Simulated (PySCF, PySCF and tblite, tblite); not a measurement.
# C2H7BClN: a path driven as rotation about a bond, and NMR exchange, part 2 of 2

PySCF and tblite. Atoms count from 0. Earlier steps stand in the parts before.

## (10) Kinetics and line shapes

The job: settings as JSON, then the geometry in Å.

```
{"job": {"smiles": "CN(C)BCl", "charge": 0, "mult": 1, "motion": "rotation", "what": "aminoborane", "atoms": [3, 1], "drives": [{"terms": [["t", [4, 3, 1, 0], 0.25], ["t", [4, 3, 1, 2], 0.25], ["t", [11, 3, 1, 0], 0.25], ["t", [11, 3, 1, 2], 0.25]], "by": 180, "n": 12}], "flip": [3, 1], "study": "path", "level": {"kind": "nmr", "xc": "PBE0", "basis": "pcSseg-1", "solvent": "methanol"}, "fields": [80, 250, 270], "first": 1, "seed": 699, "kind": "path"}, "charge": 0, "multiplicity": 1}
C     -1.189399    -0.546222    -0.450562
N      0.122906    -0.132268    -0.003479
C      0.152966     1.269611     0.357985
B      1.200545    -0.993856     0.060542
Cl     2.742468    -0.426934     0.606234
H     -1.178638    -1.600310    -0.712976
H     -1.927309    -0.384434     0.340340
H     -1.491835     0.034935    -1.326227
H     -0.557359     1.465949     1.165871
H      1.151375     1.543967     0.688044
H     -0.122009     1.886721    -0.501870
H      1.097486    -2.117844    -0.249929
```

The program printed:

```text
stationary points (kcal/mol above the start)
  n  kind          group   xTB      DFT    lowest mode
  0  minimum      Cs       0.00     0.00     144.3
  1  saddle       Cs      26.21    29.58    -269.0
  2  saddle       Cs      26.82    30.57    -299.4
  3  minimum      Cs       0.00     0.00     144.0

GFN2-xTB energies: T/K, barrier G, reaction G (kcal/mol), k forward, k back (1/s)
 150.00    24.67    -0.00   8.96e-24   8.84e-24
 200.00    24.69    -0.00   1.21e-14   1.19e-14
 250.00    24.72    -0.01   3.78e-09   3.74e-09
 298.15    24.77    -0.01   1.37e-05   1.36e-05
 350.00    24.82    -0.01    0.00762    0.00755
 400.00    24.88    -0.01      0.723      0.717
 500.00    25.03    -0.01        431        428

PBE0/pcSseg-1 + D3(BJ), IEF-PCM methanol energies: T/K, barrier G, reaction G (kcal/mol), k forward, k back (1/s)
 150.00    28.04    -0.00   9.51e-29   9.38e-29
 200.00    28.06    -0.00    2.1e-18   2.07e-18
 250.00    28.09    -0.01   3.55e-12   3.52e-12
 298.15    28.13    -0.01   3.87e-08   3.83e-08
 350.00    28.19    -0.01   5.03e-05   4.99e-05
 400.00    28.25    -0.01    0.00883    0.00875
 500.00    28.39    -0.01       12.5       12.4
```

Barriers by level (kcal/mol; entropies in cal/(mol K)). Zero-point and thermal terms come from xTB in every row. ΔG‡ leaves symmetry out; the rate counts equivalent paths (a factor of 2) and all 2 saddles; effective ΔG‡, where given, is the barrier that would give that rate by Eyring's equation alone:

```csv
level,ΔE‡,with zero-point,ΔH‡,ΔS‡,ΔG‡ (298 K),ΔE of reaction,k at 298 K (1/s),effective ΔG‡
GFN2-xTB,26.21,24.66,24.48,-1.0,24.77,0.00,1.4e-05,24.09
"PBE0/pcSseg-1 + D3(BJ), IEF-PCM methanol",29.58,28.03,27.84,-1.0,28.13,0.00,3.9e-08,27.57
```

Sites that the driver pairs across this motion, and where their lines would merge (no couplings; faster rotations or exchange between molecules can average them sooner):

```
nucleus                 sites: shielding (ppm)  proton frequency (MHz)  spread (Hz)  coalescence (K)  lines at 298 K
    13C                   C0: 142.7; C2: 147.9                      80          105              556               2
    13C                   C0: 142.7; C2: 147.9                     250          330              581               2
    13C                   C0: 142.7; C2: 147.9                     270          356              583               2
     1H  H5, H6, H7: 28.52; H8, H9, H10: 28.57                      80            4              491               2
     1H  H5, H6, H7: 28.52; H8, H9, H10: 28.57                     250           12              513               2
     1H  H5, H6, H7: 28.52; H8, H9, H10: 28.57                     270           13              514               2
```

## (11) Shieldings, start: PBE0/pcSseg-1 in methanol

The job: settings as JSON, then the geometry in Å.

```
{"job": {"kind": "nmr", "xc": "PBE0", "basis": "pcSseg-1", "solvent": "methanol", "scf": {"max_cycle": 3}, "pop": false}, "charge": 0, "multiplicity": 1}
C     -1.189399    -0.546222    -0.450562
N      0.122906    -0.132268    -0.003479
C      0.152966     1.269611     0.357985
B      1.200545    -0.993856     0.060542
Cl     2.742468    -0.426934     0.606234
H     -1.178638    -1.600310    -0.712976
H     -1.927309    -0.384434     0.340340
H     -1.491835     0.034935    -1.326227
H     -0.557359     1.465949     1.165871
H      1.151375     1.543967     0.688044
H     -0.122009     1.886721    -0.501870
H      1.097486    -2.117844    -0.249929
```

The program printed:

```text
final grid: 93968 points
cycle   1  E = -619.9000126640  dE =  4.524e-01  |g| = 2.456e-01  |ddm| = 2.835e+00
cycle   2  E = -619.9064941099  dE = -6.481e-03  |g| = 2.079e-01  |ddm| = 4.417e-01
cycle   3  E = -619.9158655898  dE = -9.371e-03  |g| = 5.984e-02  |ddm| = 1.978e-01
SCF not converged, last energy = -619.9158655898
```

Wall time 2.6 s (1 thread of AMD EPYC 7B13, shared host); peak memory 0.61 GiB.

Why it failed: The cap of 3 cycles ended the SCF at a gradient of 6.0e-02. Cure: raise the cap. Numbers from the part that failed are no properties of the molecule.

## (12) Single-point energy, saddle of leg 1: PBE0/pcSseg-1 in methanol

The job: settings as JSON, then the geometry in Å.

```
{"job": {"kind": "sp", "xc": "PBE0", "basis": "pcSseg-1", "solvent": "methanol", "scf": {"max_cycle": 3}, "pop": false}, "charge": 0, "multiplicity": 1}
C     -1.193712    -0.568990    -0.288256
N      0.159519    -0.048953    -0.409199
C      0.248119     1.329665     0.046748
B      1.223170    -0.935650     0.038393
Cl     1.388101    -1.352018     1.688090
H     -1.226165    -1.577496    -0.696749
H     -1.547830    -0.598445     0.752654
H     -1.865458     0.066409    -0.867937
H      0.000030     1.443219     1.112210
H      1.260291     1.695243    -0.116883
H     -0.443536     1.936879    -0.539639
H      1.997472    -1.389864    -0.719431
```

The program printed:

```text
final grid: 93968 points
cycle   1  E = -619.8454861317  dE =  4.288e-01  |g| = 3.043e-01  |ddm| = 2.901e+00
cycle   2  E = -619.8436017060  dE =  1.884e-03  |g| = 3.367e-01  |ddm| = 7.108e-01
cycle   3  E = -619.8687696846  dE = -2.517e-02  |g| = 4.983e-02  |ddm| = 3.938e-01
SCF not converged, last energy = -619.8687696846
```

Wall time 2.6 s (1 thread of AMD EPYC 7B13, shared host); peak memory 0.62 GiB.

Diagnosis: The cap of 3 cycles ended the SCF at a gradient of 5.0e-02. Cure: raise the cap. Numbers from the part that failed are no properties of the molecule.

Single-point energy: PBE0/pcSseg-1 in methanol:

The job: settings as JSON, then the geometry in Å.

```
{"job": {"kind": "sp", "xc": "PBE0", "basis": "pcSseg-1", "solvent": "methanol", "scf": {"max_cycle": 3}, "pop": false}, "charge": 0, "multiplicity": 1}
C      0.583478     1.244798    -0.914964
N      0.160424    -0.049664    -0.409468
C     -0.858237    -0.654252    -1.250265
B      1.235087    -0.941616     0.021450
Cl     1.354945    -1.322326     1.662153
H      1.295732     1.686906    -0.220859
H      1.053654     1.180254    -1.908053
H     -0.289218     1.896318    -0.984206
H     -0.498668    -0.864313    -2.269106
H     -1.189958    -1.587475    -0.799051
H     -1.709044     0.026115    -1.314297
H      2.028268    -1.412970    -0.719397
```

The program printed:

```text
final grid: 93968 points
cycle   1  E = -619.8441102897  dE =  4.430e-01  |g| = 3.043e-01  |ddm| = 2.884e+00
cycle   2  E = -619.8412736256  dE =  2.837e-03  |g| = 3.434e-01  |ddm| = 7.760e-01
cycle   3  E = -619.8675517402  dE = -2.628e-02  |g| = 4.859e-02  |ddm| = 4.299e-01
SCF not converged, last energy = -619.8675517402
```

It took 2.6 s on 1 thread of AMD EPYC 7B13, shared host; peak memory 0.61 GiB.

Why it failed: The cap of 3 cycles ended the SCF at a gradient of 4.9e-02. Cure: raise the cap. Numbers from the part that failed are no properties of the molecule.

## (13) Second level: PBE0/pcSseg-1 + D3(BJ), IEF-PCM methanol

The job: settings as JSON, then the geometry in Å.

```
{"job": {"smiles": "CN(C)BCl", "charge": 0, "mult": 1, "motion": "rotation", "what": "aminoborane", "atoms": [3, 1], "drives": [{"terms": [["t", [4, 3, 1, 0], 0.25], ["t", [4, 3, 1, 2], 0.25], ["t", [11, 3, 1, 0], 0.25], ["t", [11, 3, 1, 2], 0.25]], "by": 180, "n": 12}], "flip": [3, 1], "study": "path", "level": {"kind": "nmr", "xc": "PBE0", "basis": "pcSseg-1", "solvent": "methanol", "bad": "too few SCF cycles", "scf": {"max_cycle": 3}}, "fields": [80, 250, 270], "first": 1, "seed": 699, "kind": "pathvar"}, "charge": 0, "multiplicity": 1}
C     -1.189399    -0.546222    -0.450562
N      0.122906    -0.132268    -0.003479
C      0.152966     1.269611     0.357985
B      1.200545    -0.993856     0.060542
Cl     2.742468    -0.426934     0.606234
H     -1.178638    -1.600310    -0.712976
H     -1.927309    -0.384434     0.340340
H     -1.491835     0.034935    -1.326227
H     -0.557359     1.465949     1.165871
H      1.151375     1.543967     0.688044
H     -0.122009     1.886721    -0.501870
H      1.097486    -2.117844    -0.249929
```

The program printed:

```text
stationary points (kcal/mol above the start)
  n  kind          group   xTB      DFT    lowest mode
  0  minimum      Cs       0.00     0.00     144.3
  1  saddle       Cs      26.21    29.40    -269.0
  2  saddle       Cs      26.82    30.37    -299.4
  3  minimum      Cs       0.00     0.00     144.0

GFN2-xTB energies: T/K, barrier G, reaction G (kcal/mol), k forward, k back (1/s)
 150.00    24.67    -0.00   8.96e-24   8.84e-24
 200.00    24.69    -0.00   1.21e-14   1.19e-14
 250.00    24.72    -0.01   3.78e-09   3.74e-09
 298.15    24.77    -0.01   1.37e-05   1.36e-05
 350.00    24.82    -0.01    0.00762    0.00755
 400.00    24.88    -0.01      0.723      0.717
 500.00    25.03    -0.01        431        428

PBE0/pcSseg-1 + D3(BJ), IEF-PCM methanol energies: T/K, barrier G, reaction G (kcal/mol), k forward, k back (1/s)
 150.00    27.85    -0.00   1.76e-28   1.73e-28
 200.00    27.88    -0.00   3.33e-18   3.29e-18
 250.00    27.91    -0.01   5.16e-12    5.1e-12
 298.15    27.95    -0.01   5.29e-08   5.24e-08
 350.00    28.01    -0.01   6.58e-05   6.52e-05
 400.00    28.07    -0.01     0.0112     0.0111
 500.00    28.21    -0.01       15.1         15
```

This level is unsound on purpose: too few SCF cycles. Its values are not to be used.


## (14) What came out

The summary covers parts 1 to 2.

```
                                          quantity                               value
barrier (PBE0/pcSseg-1 + D3(BJ), IEF-PCM methanol)  ΔE‡ 29.6, ΔG‡(298 K) 28.1 kcal/mol
                                barrier (GFN2-xTB)                   ΔE‡ 26.2 kcal/mol
                                     rate at 298 K                         3.9e-08 s⁻¹
                                   end of the path   the start, renumbered or mirrored
                             coalescence of 13C C0                    583 K at 270 MHz
           stages that failed or stayed incomplete                                   4
```

**Reading.** DFT puts the top 29.6 kcal/mol above the start (xTB: 26.2); the rate from the DFT barrier is 3.9e-08 s⁻¹ at 298 K. An error of 1.4 kcal/mol changes that rate tenfold. The 13C lines of C0 and its partners, 356 Hz apart at 270 MHz, merge at 583 K, so by this path alone the exchange at 298 K is slow for them; other paths were not followed.
